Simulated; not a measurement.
# CsHf: a trial structure relaxed

The task: take a trial cell of CsHf to zero force and stress.

Program: an electronic-structure code. Level of theory: DFT PBE, scalar-relativistic, plane waves, PAW. These are calculated values, not measurements.

2 further runs of the same task are left out: 1 that didn't finish, 1 set aside as unsound or not needed.

### 1 The system as given

Symmetry: Pm-3m, No. 221, cubic system. Conventional cell: a = 3.924 Å, b = 3.924 Å, c = 3.924 Å, α = 90.00°, β = 90.00°, γ = 90.00°. Cs (site symmetry m-3m) is surrounded by 8 Hf at 3.40 Å. Hf (site symmetry m-3m) is surrounded by 8 Cs at 3.40 Å.

Coordinates:

```
CELL_PARAMETERS angstrom
3.92443 0.00000 0.00000
0.00000 3.92443 0.00000
0.00000 0.00000 3.92443
ATOMIC_POSITIONS crystal
Cs 0.50000 0.50000 0.50000
Hf 0.00000 0.00000 0.00000
```

A structure generator made this guess: species swapped into a database cell of GaNi (Pm-3m, No. 221), with Hf on the Ga sites and Cs on the Ni sites. Lengths come from tabulated atomic sizes and are only a guess.

### 2 A first look at the guess

input.yaml

```yaml
crystal:
  lattice:
    - [3.92443224, 0.0, 0.0]
    - [0.0, 3.92443224, 0.0]
    - [0.0, 0.0, 3.92443224]
  atoms:
    - { symbol: Cs, position: [0.5, 0.5, 0.5] }
    - { symbol: Hf, position: [0.0, 0.0, 0.0] }
basis:
  ecutwfc: 420
kpoints:
  mp_grid: { grid: [4, 4, 4] }
hamiltonian:
  xc: pbe
scf:
  occupations: { method: gaussian, width: 0.1 }
  lower_state_search: "off"
output:
  forces: true
  stress: true
  eigenvalues: true
```

The run is started by

```bash
$ dft run input.yaml --threads 1 --pin off --max-ram 2048MiB --backend cpu --events-out ev --progress --plain --runs-dir out
```

Log, cut to the lines that bear on the results:

```text
[...]
SCF converged after 7 iterations
Free energy (F): -21388.085183 eV
[...]
E sigma→0 (E₀):  -21388.070680 eV
Entropy (-TS):   -0.029007 eV (-14.503 meV/atom)
Fermi energy:    13.232076 eV
[...]
--- Forces (eV/Å), atoms counted from 1 ---
  atom   1  Cs     0.00000000    -0.00000000    -0.00000000
  atom   2  Hf     0.00000000     0.00000000     0.00000000
[...]
--- Stress (GPa, compression-positive) ---
        3.251728       0.000000       0.000000
        0.000000       3.251728       0.000000
        0.000000       0.000000       3.251728
  P = ⅓ Tr σ = 3.2517 GPa (32.517 kbar)
--- Band table (eV; the first three rows and the last of 10) ---
  k-point 0: bands = ["-49.7990", "-18.3918", "-18.3918", "-18.3918", "-9.1818", "0.1991", "0.2229", "0.2229", "0.2229", "0.2442", "0.2442", "0.2442", "4.4455", "4.4455", "4.4455", "9.3941", "11.5010", "11.5010", "14.6667", "14.6667", "14.6667", "18.3653"]
[...]
```

Wall time 1.7 s (1 thread of Arm Neoverse V1, shared host); peak memory 0.3 GiB.

The probe gives pressure 3.3 GPa, largest force 0.00 eV/Å, gap on this mesh none (metal). The relaxation goes to the converged mesh at once.

### 3 Full relaxation

Edit input.yaml of step 2 so:

```diff
@@ -11,3 +11,3 @@
 kpoints:
-  mp_grid: { grid: [4, 4, 4] }
+  mp_grid: { grid: [14, 14, 14] }
 hamiltonian:
@@ -16,3 +16,2 @@
   occupations: { method: gaussian, width: 0.1 }
-  lower_state_search: "off"
 output:
@@ -21 +20,10 @@
   eigenvalues: true
+  write_density: true
+  write_potential: true
+  elf: true
+  volumetric_format: npy
+relax:
+  adjacent_minimum: "off"
+  f_tol: 0.01
+  max_steps: 80
+  cell: { stress_tol: 0.05 }
```

The run is started by

```bash
$ dft run input.yaml --threads 1 --pin off --max-ram 2048MiB --backend cpu --events-out ev --progress --plain --runs-dir out
```

Log:

```text
Warning: RAYON_NUM_THREADS=1 ignored (pool sized by the plan → 1); use --threads N
Engine: dft, aarch64-unknown-linux-gnu
Pseudopotentials: kind: paw
Pseudopotential: Cs, paw, valence charge 9, recommended cutoff 420 eV (normal), Cs.paw
Pseudopotential: Hf, paw, valence charge 26, recommended cutoff 420 eV (normal), Hf.paw
Functional definition: PBE
  parameter kappa = 0.804
  parameter beta = 0.06672455060314922
  exchange = pbe_x(kappa = kappa, mu = beta*pi^2/3)
  correlation = pbe_c(beta = beta)
Crystal: 2 atoms, lattice volume = 60.441 Å³
Basis set: ecut = 420 eV, 1213 PW (Γ), exchange–correlation on 54×54×54 points (8 copies of the dense FFT grid, shifted against one another)
Bands: 22, of which v1, the nominal top of the filled ones, is band 18 counted from 1 (17 counted from 0)
Symmetry: 48 space group operations
Space group: Pm-3m (ITA 221), of the structure as read, at distance tolerance 3.9e-5 Å
k-points: 120 of 2744
Non-local potential: Cs, projectors of the file, l = 0: 3, l = 1: 2, l = 2: 2, l = 3: 2
Non-local potential: Hf, projectors of the file, l = 0: 3, l = 1: 2, l = 2: 2, l = 3: 3
PAW form: soft (Blöchl's): semilocal exchange-correlation on the pseudo side does not see the compensation charge
PAW one-centre angular grid: Cs, 194 points (default); XC on 64 Gauss nodes
PAW one-centre angular grid: Hf, 590 points (default); XC on 64 Gauss nodes
Initial density: superposition of atomic densities (neutral atoms: chi_scale 0, normalization atom), corrected by the library's trained network
Initial wavefunctions: pseudopotential atomic-orbital guess
Functional: x = pbe(κ = 0.804, μ = 0.2195149727645171), c = pbe(β = 0.06672455060314922)
SCF iter   1: F=—  HF=-21388.069330 eV  |F-HF|=—  |Δ(HF+E_count)|=         —  Δρ=3.63e-3  dr2=1.68e-2  ethr=1.77e-3  ⟨swp⟩=5.2  Hψ=11238  notcnv=0
preconditioner: auto → Kerker (q_TF=auto, 2.491 Å⁻¹)  [metal: Δε(μ)=0.004 eV  Ē_g=12.235 eV  σ=0.100 eV  W_gap=0.02  n_scr=18 (ndim 8)  ℏωp=24.8 eV  f_vac=0.000  D(μ)=5.55/eV (n_scr^D=80)]
SCF iter   2: F=—  HF=-21388.067667 eV  |F-HF|=—  |Δ(HF+E_count)|=   1.66e-3  Δρ=1.98e-3  dr2=4.76e-3  ethr=4.79e-5  ⟨swp⟩=1.0  Hψ=3637  notcnv=0
SCF iter   3: F=—  HF=-21388.067429 eV  |F-HF|=—  |Δ(HF+E_count)|=   2.39e-4  Δρ=7.73e-4  dr2=4.74e-4  ethr=1.36e-5  ⟨swp⟩=2.0  Hψ=4178  notcnv=0
SCF iter   4: F=—  HF=-21388.066662 eV  |F-HF|=—  |Δ(HF+E_count)|=   7.66e-4  Δρ=2.80e-4  dr2=3.14e-5  ethr=1.35e-6  ⟨swp⟩=2.0  Hψ=4805  notcnv=0
SCF iter   5: F=—  HF=-21388.066695 eV  |F-HF|=—  |Δ(HF+E_count)|=   3.23e-5  Δρ=1.35e-4  dr2=9.73e-6  ethr=8.97e-8  ⟨swp⟩=2.0  Hψ=4775  notcnv=0
SCF iter   6: F=—  HF=-21388.066724 eV  |F-HF|=—  |Δ(HF+E_count)|=   2.96e-5  Δρ=1.81e-5  dr2=2.06e-7  ethr=2.78e-8  ⟨swp⟩=2.0  Hψ=4777  notcnv=0
SCF iter   7: F=-21388.066725 eV  HF=-21388.066725 eV  |F-HF|=8.29e-9  |Δ(HF+E_count)|=   1.43e-7  Δρ=7.90e-6  dr2=2.77e-8  ethr=2.86e-10  ⟨swp⟩=8.7  Hψ=18602  notcnv=0
SCF 1 converged in 7 iterations: F = -21388.066725 eV  dr2 = 2.77e-8
  Residual-converged pass: ⟨swp⟩=1.0  Hψ=3120  notcnv=0  max |occ|·‖R‖ = 7.0e-9 eV (tolerance 1.0e-8 eV)  dr2=2.77e-8  dr2_onsite=6.94e-8  max |Δocc| = 1.8e-10
relax step   1: F+E_penalty+E_count = -21388.06672450 eV  Δ(F+E_penalty+E_count) = +0.000e0 eV  max|allowed force component| = 1.446e-30 eV/Å  Δτ_max = 0.0000 Å  P = +3.513 GPa  Ω = 60.441 Å³  (7 SCF iters, dr2 threshold 1.00e-7 eV, accepted)
Crystal: 2 atoms, lattice volume = 65.746 Å³
Basis set: ecut = 420 eV, 1309 PW (Γ), exchange–correlation on 54×54×54 points (8 copies of the dense FFT grid, shifted against one another)
Initial density: handed on by an earlier stage of this run
Initial wavefunctions: those handed on with the density
iter 1 solved again at ethr=5.77e-5 eV; its pass at ethr=3.10e-3 eV (dr2=2.02e-2 eV) is discarded
SCF iter   1: F=—  HF=-21388.158946 eV  |F-HF|=—  |Δ(HF+E_count)|=         —  Δρ=3.91e-3  dr2=2.09e-2  ethr=5.77e-5  ⟨swp⟩=2.0  Hψ=15248  notcnv=0
preconditioner: auto → Kerker (q_TF=auto, 2.456 Å⁻¹)  [metal: Δε(μ)=0.008 eV  Ē_g=12.218 eV  σ=0.100 eV  W_gap=0.05  n_scr=18 (ndim 8)  ℏωp=23.8 eV  f_vac=0.000  D(μ)=5.33/eV (n_scr^D=80)]
SCF iter   2: F=—  HF=-21388.154333 eV  |F-HF|=—  |Δ(HF+E_count)|=   4.61e-3  Δρ=2.46e-3  dr2=9.05e-3  ethr=5.77e-5  ⟨swp⟩=1.0  Hψ=2640  notcnv=0
SCF iter   3: F=—  HF=-21388.150991 eV  |F-HF|=—  |Δ(HF+E_count)|=   3.34e-3  Δρ=5.72e-4  dr2=2.01e-4  ethr=2.59e-5  ⟨swp⟩=2.0  Hψ=4286  notcnv=0
SCF iter   4: F=—  HF=-21388.150961 eV  |F-HF|=—  |Δ(HF+E_count)|=   3.00e-5  Δρ=3.64e-4  dr2=6.88e-5  ethr=5.73e-7  ⟨swp⟩=2.0  Hψ=4848  notcnv=0
SCF iter   5: F=—  HF=-21388.150936 eV  |F-HF|=—  |Δ(HF+E_count)|=   2.57e-5  Δρ=1.50e-4  dr2=1.35e-5  ethr=1.97e-7  ⟨swp⟩=2.0  Hψ=4214  notcnv=0
SCF iter   6: F=—  HF=-21388.150935 eV  |F-HF|=—  |Δ(HF+E_count)|=   8.84e-7  Δρ=2.82e-5  dr2=5.38e-7  ethr=3.86e-8  ⟨swp⟩=2.0  Hψ=4740  notcnv=0
SCF iter   7: F=-21388.150935 eV  HF=-21388.150935 eV  |F-HF|=4.90e-8  |Δ(HF+E_count)|=   1.84e-8  Δρ=6.76e-6  dr2=3.29e-8  ethr=5.71e-10  ⟨swp⟩=10.0  Hψ=20594  notcnv=0
SCF 2 converged in 7 iterations: F = -21388.150935 eV  dr2 = 3.29e-8
relax step   2: F+E_penalty+E_count = -21388.15093471 eV  Δ(F+E_penalty+E_count) = -8.421e-2 eV  max|allowed force component| = 3.353e-30 eV/Å  Δτ_max = 0.0000 Å  P = +1.657 GPa  Ω = 65.746 Å³  energy of the carried Pulay correction = -4.012e-4 eV  (7 SCF iters, dr2 threshold 2.00e-7 eV, accepted)
Crystal: 2 atoms, lattice volume = 71.326 Å³
Basis set: ecut = 420 eV, 1365 PW (Γ), exchange–correlation on 54×54×54 points (8 copies of the dense FFT grid, shifted against one another)
iter 1 solved again at ethr=3.31e-5 eV; its pass at ethr=3.10e-3 eV (dr2=1.16e-2 eV) is discarded
SCF iter   1: F=—  HF=-21388.185674 eV  |F-HF|=—  |Δ(HF+E_count)|=         —  Δρ=2.99e-3  dr2=1.24e-2  ethr=3.31e-5  ⟨swp⟩=2.0  Hψ=15551  notcnv=0
preconditioner: auto → Kerker (q_TF=auto, 2.423 Å⁻¹)  [metal: Δε(μ)=0.002 eV  Ē_g=12.124 eV  σ=0.100 eV  W_gap=0.01  n_scr=18 (ndim 8)  ℏωp=22.8 eV  f_vac=0.000  D(μ)=4.87/eV (n_scr^D=56)]
SCF iter   2: F=—  HF=-21388.182929 eV  |F-HF|=—  |Δ(HF+E_count)|=   2.74e-3  Δρ=1.93e-3  dr2=5.81e-3  ethr=3.31e-5  ⟨swp⟩=1.0  Hψ=2640  notcnv=0
SCF iter   3: F=—  HF=-21388.180954 eV  |F-HF|=—  |Δ(HF+E_count)|=   1.98e-3  Δρ=5.21e-4  dr2=1.82e-4  ethr=1.66e-5  ⟨swp⟩=2.0  Hψ=4274  notcnv=0
SCF iter   4: F=—  HF=-21388.180697 eV  |F-HF|=—  |Δ(HF+E_count)|=   2.57e-4  Δρ=3.97e-4  dr2=7.38e-5  ethr=5.19e-7  ⟨swp⟩=3.0  Hψ=5826  notcnv=0
SCF iter   5: F=—  HF=-21388.180701 eV  |F-HF|=—  |Δ(HF+E_count)|=   3.06e-6  Δρ=7.59e-5  dr2=7.24e-6  ethr=2.11e-7  ⟨swp⟩=2.0  Hψ=4268  notcnv=0
SCF iter   6: F=—  HF=-21388.180700 eV  |F-HF|=—  |Δ(HF+E_count)|=   8.72e-7  Δρ=2.76e-5  dr2=4.82e-7  ethr=2.07e-8  ⟨swp⟩=2.0  Hψ=4333  notcnv=0
SCF iter   7: F=-21388.180700 eV  HF=-21388.180700 eV  |F-HF|=3.61e-9  |Δ(HF+E_count)|=   8.57e-8  Δρ=3.70e-6  dr2=1.15e-8  ethr=5.71e-10  ⟨swp⟩=10.6  Hψ=22141  notcnv=0
SCF 3 converged in 7 iterations: F = -21388.180700 eV  dr2 = 1.15e-8
  Residual-converged pass: ⟨swp⟩=1.0  Hψ=3120  notcnv=0  max |occ|·‖R‖ = 7.1e-9 eV (tolerance 1.0e-8 eV)  dr2=1.15e-8  dr2_onsite=1.34e-8  max |Δocc| = 9.1e-11
relax step   3: F+E_penalty+E_count = -21388.18069974 eV  Δ(F+E_penalty+E_count) = -2.977e-2 eV  max|allowed force component| = 1.315e-31 eV/Å  Δτ_max = 0.0000 Å  P = +0.162 GPa  Ω = 71.326 Å³  energy of the carried Pulay correction = -7.885e-4 eV  (7 SCF iters, dr2 threshold 2.00e-7 eV, accepted)
Crystal: 2 atoms, lattice volume = 71.986 Å³
iter 1 solved again at ethr=3.30e-7 eV; its pass at ethr=3.10e-3 eV (dr2=1.16e-4 eV) is discarded
SCF iter   1: F=—  HF=-21388.181083 eV  |F-HF|=—  |Δ(HF+E_count)|=         —  Δρ=3.17e-4  dr2=1.32e-4  ethr=3.30e-7  ⟨swp⟩=2.5  Hψ=15110  notcnv=0
preconditioner: auto → Kerker (q_TF=auto, 2.419 Å⁻¹)  [metal: Δε(μ)=0.004 eV  Ē_g=12.064 eV  σ=0.100 eV  W_gap=0.02  n_scr=18 (ndim 8)  ℏωp=22.7 eV  f_vac=0.000  D(μ)=4.81/eV (n_scr^D=56)]
SCF iter   2: F=—  HF=-21388.181055 eV  |F-HF|=—  |Δ(HF+E_count)|=   2.79e-5  Δρ=1.99e-4  dr2=5.90e-5  ethr=3.30e-7  ⟨swp⟩=1.2  Hψ=3171  notcnv=0
SCF iter   3: F=—  HF=-21388.181025 eV  |F-HF|=—  |Δ(HF+E_count)|=   2.97e-5  Δρ=5.70e-5  dr2=2.82e-6  ethr=1.69e-7  ⟨swp⟩=2.0  Hψ=4294  notcnv=0
SCF iter   4: F=—  HF=-21388.181021 eV  |F-HF|=—  |Δ(HF+E_count)|=   3.89e-6  Δρ=3.85e-5  dr2=8.94e-7  ethr=8.05e-9  ⟨swp⟩=2.5  Hψ=5400  notcnv=0
SCF iter   5: F=—  HF=-21388.181021 eV  |F-HF|=—  |Δ(HF+E_count)|=   1.09e-7  Δρ=6.12e-6  dr2=2.62e-8  ethr=1.86e-10  ⟨swp⟩=7.1  Hψ=20448  notcnv=0
SCF iter   6: F=-21388.181021 eV  HF=-21388.181021 eV  |F-HF|=4.22e-10  |Δ(HF+E_count)|=   1.56e-8  Δρ=2.69e-6  dr2=4.37e-9  ethr=7.49e-11  ⟨swp⟩=8.4  Hψ=18514  notcnv=0
SCF 4 converged in 6 iterations: F = -21388.181021 eV  dr2 = 4.37e-9
relax step   4: F+E_penalty+E_count = -21388.18102107 eV  Δ(F+E_penalty+E_count) = -3.213e-4 eV  max|allowed force component| = 1.249e-30 eV/Å  Δτ_max = 0.0000 Å  P = +0.017 GPa  Ω = 71.986 Å³  energy of the carried Pulay correction = -8.322e-4 eV  (6 SCF iters, dr2 threshold 6.52e-8 eV, accepted)
Basis set: ecut = 420 eV, 1365 PW (Γ), exchange–correlation on 60×60×60 points (8 copies of the dense FFT grid, shifted against one another)
Initial wavefunctions: pseudopotential atomic-orbital guess (no wavefunctions were taken with the density)
iter 1 solved again at ethr=4.77e-8 eV; its pass at ethr=3.10e-3 eV (dr2=1.67e-5 eV) is discarded
SCF iter   1: F=—  HF=-21388.181924 eV  |F-HF|=—  |Δ(HF+E_count)|=         —  Δρ=1.86e-4  dr2=3.45e-6  ethr=4.77e-8  ⟨swp⟩=3.1  Hψ=19190  notcnv=0
preconditioner: auto → Kerker (q_TF=auto, 2.419 Å⁻¹)  [metal: Δε(μ)=0.004 eV  Ē_g=12.053 eV  σ=0.100 eV  W_gap=0.02  n_scr=18 (ndim 8)  ℏωp=22.7 eV  f_vac=0.000  D(μ)=4.81/eV (n_scr^D=56)]
SCF iter   2: F=—  HF=-21388.181937 eV  |F-HF|=—  |Δ(HF+E_count)|=   1.36e-5  Δρ=9.51e-5  dr2=8.64e-7  ethr=9.85e-9  ⟨swp⟩=2.0  Hψ=3755  notcnv=0
SCF iter   3: F=—  HF=-21388.181938 eV  |F-HF|=—  |Δ(HF+E_count)|=   5.61e-7  Δρ=1.91e-5  dr2=1.56e-7  ethr=2.47e-9  ⟨swp⟩=2.0  Hψ=4628  notcnv=0
SCF iter   4: F=—  HF=-21388.181938 eV  |F-HF|=—  |Δ(HF+E_count)|=   1.48e-7  Δρ=3.01e-6  dr2=7.56e-9  ethr=4.45e-10  ⟨swp⟩=2.0  Hψ=4748  notcnv=0
SCF iter   5: F=—  HF=-21388.181938 eV  |F-HF|=—  |Δ(HF+E_count)|=  8.04e-10  Δρ=5.74e-7  dr2=1.12e-10  ethr=2.16e-11  ⟨swp⟩=2.0  Hψ=4773  notcnv=0
SCF iter   6: F=-21388.181938 eV  HF=-21388.181938 eV  |F-HF|=1.09e-11  |Δ(HF+E_count)|=  8.37e-11  Δρ=1.75e-7  dr2=7.07e-12  ethr=1.00e-12  ⟨swp⟩=6.0  Hψ=13184  notcnv=0
SCF 5 converged in 6 iterations: F = -21388.181938 eV  dr2 = 7.07e-12
relax step   5: F+E_penalty+E_count = -21388.18193759 eV  Δ(F+E_penalty+E_count) = -9.165e-4 eV  max|allowed force component| = 8.546e-31 eV/Å  Δτ_max = 0.0000 Å  P = +0.028 GPa  Ω = 71.986 Å³  stress off target by 2.77e-2 GPa  SCF on the basis re-selected at this cell (its energy is not comparable with the rows above)  (6 SCF iters)
basis re-selected at this cell: Δ(F+E_penalty+E_count) = -9.165e-4 eV, ΔP = +0.011 GPa vs the last step (what re-selecting the basis moved, of the pressure what is left beyond the Pulay correction that the steps carried, after the strain that the cell walked since its last selection, with what the two solves' SCF thresholds leave and, on support functions, any second-order correction that the steps lacked; it is no measure of the basis error at this ecutwfc). The dense FFT grid was sized anew with the basis: this SCF ran on 30×30×30 points, the steps before it on 27×27×27, so part of this shift can come from that change (see relax.cell in the input reference). This SCF's stress stands 2.77e-2 GPa from its target on what of the cell is left free (relax.cell.stress_tol is 5.00e-2 GPa) and its largest allowed force component is 8.55e-31 eV/Å (relax.f_tol is 1.00e-2 eV/Å): within both
SCF converged after 6 iterations
Free energy (F): -21388.181938 eV
Harris-Foulkes:  -21388.181938 eV  (|F-HF|=1.09e-11)
Internal energy: -21388.157884 eV  (E = F + TS)
E sigma→0 (E₀):  -21388.169911 eV
Entropy (-TS):   -0.024054 eV (-12.027 meV/atom)
Fermi energy:    10.751683 eV
--- Per-component energies (eV) ---
  E_band       = -233.640323
  E_kinetic    = 563.929721
  E_local      = -7213.690191  (includes V_loc(G=0)·N_el)
  E_nonlocal   = -1214.095363
  E_hartree    = 3308.582020
  E_xc         = -472.254219
  E_vxc        = -389.869901  (∫ρ·V_xc dr)
  E_paw        = -11993.653205  (= ΣΔE_a)
  E_vpaw       = 1402.921535  (= ΣTr[D̂ρ^β])
  E_aug_tail   = -0.000002  (compensation charges beyond the density's cutoff)
  E_ewald      = -4366.976645
  E_smearing   = -0.024054  (= −TS)
  E_closure    = -0.000000  (closes the sum)
  Σ components = -21388.181938   (vs F -21388.181938, Δ=0.00e0)
--- Forces (eV/Å), atoms counted from 1 ---
  atom   1  Cs     0.00000000     0.00000000     0.00000000
  atom   2  Hf    -0.00000000     0.00000000     0.00000000
  max |Σ_I F_I| component: 1.45e-30 eV/Å
--- Stress (GPa, compression-positive) ---
        0.027689       0.000000       0.000000
        0.000000       0.027689      -0.000000
        0.000000      -0.000000       0.027689
  P = ⅓ Tr σ = 0.0277 GPa (0.277 kbar)
--- Band table (eV; the first three rows and the last of 120) ---
  k-point 0: bands = ["-52.6298", "-21.1983", "-21.1983", "-21.1983", "-11.4389", "-2.6378", "-2.6081", "-2.6081", "-2.6081", "-2.5822", "-2.5822", "-2.5822", "1.9722", "1.9722", "1.9722", "6.8438", "9.4747", "9.4747", "11.9661", "11.9661", "11.9661", "15.4025"]
  k-point 1: bands = ["-52.6298", "-21.1994", "-21.1983", "-21.1983", "-11.4346", "-2.6378", "-2.6081", "-2.6080", "-2.6080", "-2.5823", "-2.5821", "-2.5821", "1.8984", "1.9746", "1.9746", "6.9481", "9.5030", "9.5469", "11.9581", "11.9581", "11.9787", "15.2707"]
  k-point 2: bands = ["-52.6298", "-21.2023", "-21.1980", "-21.1980", "-11.4225", "-2.6379", "-2.6082", "-2.6078", "-2.6078", "-2.5826", "-2.5818", "-2.5818", "1.7042", "1.9813", "1.9813", "7.2380", "9.5859", "9.7478", "11.9389", "11.9389", "12.0147", "14.9261"]
  k-point 119: bands = ["-52.6289", "-21.2146", "-21.2146", "-21.2146", "-11.2161", "-2.6377", "-2.6059", "-2.6059", "-2.6059", "-2.5831", "-2.5831", "-2.5831", "1.2298", "1.2298", "1.2298", "10.8967", "10.8967", "10.8967", "11.7770", "11.7770", "11.7770", "12.0024"]
--- Relaxed structure (4 steps of the walk, 4 accepted, 1 SCFs on fresh bases) ---
  F+E_penalty+E_count = -21388.18193759 eV   max|allowed force component| = 8.546e-31 eV/Å   (the final SCF, on the basis selected at the relaxed cell)
  cell:  # Å, volume = 71.9858 Å³
    - [4.159894556478799, 5.135813185032628e-34, -1.5407439555097887e-33]
    - [5.135813185032628e-34, 4.159894556478799, -1.2839532962581572e-34]
    - [-2.5679065925163143e-34, -1.2839532962581572e-34, 4.159894556478799]
  atoms:
    - { symbol: Cs, position: [0.5, 0.5, 0.5] }
    - { symbol: Hf, position: [6.134422212614691e-36, -1.0224037021202709e-36, -1.9527285752744563e-47] }
```

It took 61 s on 1 thread of Arm Neoverse V1, shared host; peak memory 0.46 GiB.

Relaxation path:

| step | E - E(step 1) (eV/cell) | largest force component (eV/Å) | pressure (GPa) | volume (Å³) |
| --- | --- | --- | --- | --- |
| 1 | 0.0000 | 0.0000 | 3.51 | 60.44 |
| 2 | -0.0842 | 0.0000 | 1.66 | 65.75 |
| 3 | -0.1140 | 0.0000 | 0.16 | 71.33 |
| 4 | -0.1143 | 0.0000 | 0.02 | 71.99 |
| 5 | -0.1152 | 0.0000 | 0.03 | 71.99 |

Step 1 is the start. Step 5 repeats the geometry before it on a plane-wave basis chosen anew for that cell, so its energy need not be comparable with the rows above.

|  | before | after | change |
| --- | --- | --- | --- |
| a (Å) | 3.924 | 4.160 | +6.0 % |
| b (Å) | 3.924 | 4.160 | +6.0 % |
| c (Å) | 3.924 | 4.160 | +6.0 % |
| volume (Å³/atom) | 30.22 | 35.99 | +19.1 % |
| shortest distance (Å) | 3.399 | 3.603 | +6.0 % |
| space group (0.01 Å) | Pm-3m | Pm-3m | same |

The run keeps the 48 symmetry operations of the start, so it could not have lowered the symmetry.

Density in a lattice plane of the grid's cell (edges 4.16 and 4.16 Å, at 0.500 of the third edge), which holds Cs.

Values in e/Å³, 12 rows by 12 columns:
```
0.10 0.09 0.08 0.07 0.07 0.07 0.07 0.07 0.07 0.07 0.08 0.09
0.08 0.08 0.08 0.09 0.13 0.18 0.20 0.18 0.13 0.09 0.08 0.08
0.07 0.07 0.09 0.16 0.33 0.54 0.63 0.54 0.33 0.16 0.09 0.07
0.05 0.07 0.13 0.33 0.76 1.08 1.14 1.08 0.76 0.33 0.13 0.07
0.05 0.07 0.18 0.54 1.08 0.89 0.58 0.89 1.08 0.54 0.18 0.07
0.05 0.07 0.20 0.63 1.14 0.58 0.10 0.58 1.14 0.63 0.20 0.07
0.05 0.07 0.18 0.54 1.08 0.89 0.58 0.89 1.08 0.54 0.18 0.07
0.05 0.07 0.13 0.33 0.76 1.08 1.14 1.08 0.76 0.33 0.13 0.07
0.07 0.07 0.09 0.16 0.33 0.54 0.63 0.54 0.33 0.16 0.09 0.07
0.08 0.08 0.08 0.09 0.13 0.18 0.20 0.18 0.13 0.09 0.08 0.08
0.10 0.09 0.08 0.07 0.07 0.07 0.07 0.07 0.07 0.07 0.08 0.09
0.11 0.10 0.08 0.07 0.05 0.05 0.05 0.05 0.05 0.07 0.08 0.10
```
Columns run along the first of these edges and rows up along the second, over one cell in 12 and 12 even steps from the bottom left corner. Atoms in the plane (fractional): Cs at (0.50, 0.50).

ELF in the same plane.

Values, 12 rows by 12 columns:
```
0.72 0.65 0.43 0.21 0.11 0.10 0.10 0.10 0.11 0.21 0.43 0.65
0.54 0.43 0.24 0.16 0.24 0.40 0.46 0.40 0.24 0.16 0.24 0.43
0.29 0.21 0.16 0.32 0.65 0.81 0.84 0.81 0.65 0.32 0.16 0.21
0.12 0.11 0.24 0.65 0.87 0.85 0.82 0.85 0.87 0.65 0.24 0.11
0.07 0.10 0.40 0.81 0.85 0.47 0.19 0.47 0.85 0.81 0.40 0.10
0.05 0.10 0.46 0.84 0.82 0.19 0.00 0.19 0.82 0.84 0.46 0.10
0.07 0.10 0.40 0.81 0.85 0.47 0.19 0.47 0.85 0.81 0.40 0.10
0.12 0.11 0.24 0.65 0.87 0.85 0.82 0.85 0.87 0.65 0.24 0.11
0.29 0.21 0.16 0.32 0.65 0.81 0.84 0.81 0.65 0.32 0.16 0.21
0.54 0.43 0.24 0.16 0.24 0.40 0.46 0.40 0.24 0.16 0.24 0.43
0.72 0.65 0.43 0.21 0.11 0.10 0.10 0.10 0.11 0.21 0.43 0.65
0.76 0.72 0.54 0.29 0.12 0.07 0.05 0.07 0.12 0.29 0.54 0.72
```
Columns run along the first of these edges and rows up along the second, over one cell in 12 and 12 even steps from the bottom left corner. Atoms in the plane (fractional): Cs at (0.50, 0.50).

Both are smooth fields of the valence electrons: close to the nuclei they are not physical.

Outside the cores ELF peaks at 0.76 between the atoms, 2.0 Å from Hf.

[end of part 1 of 2]
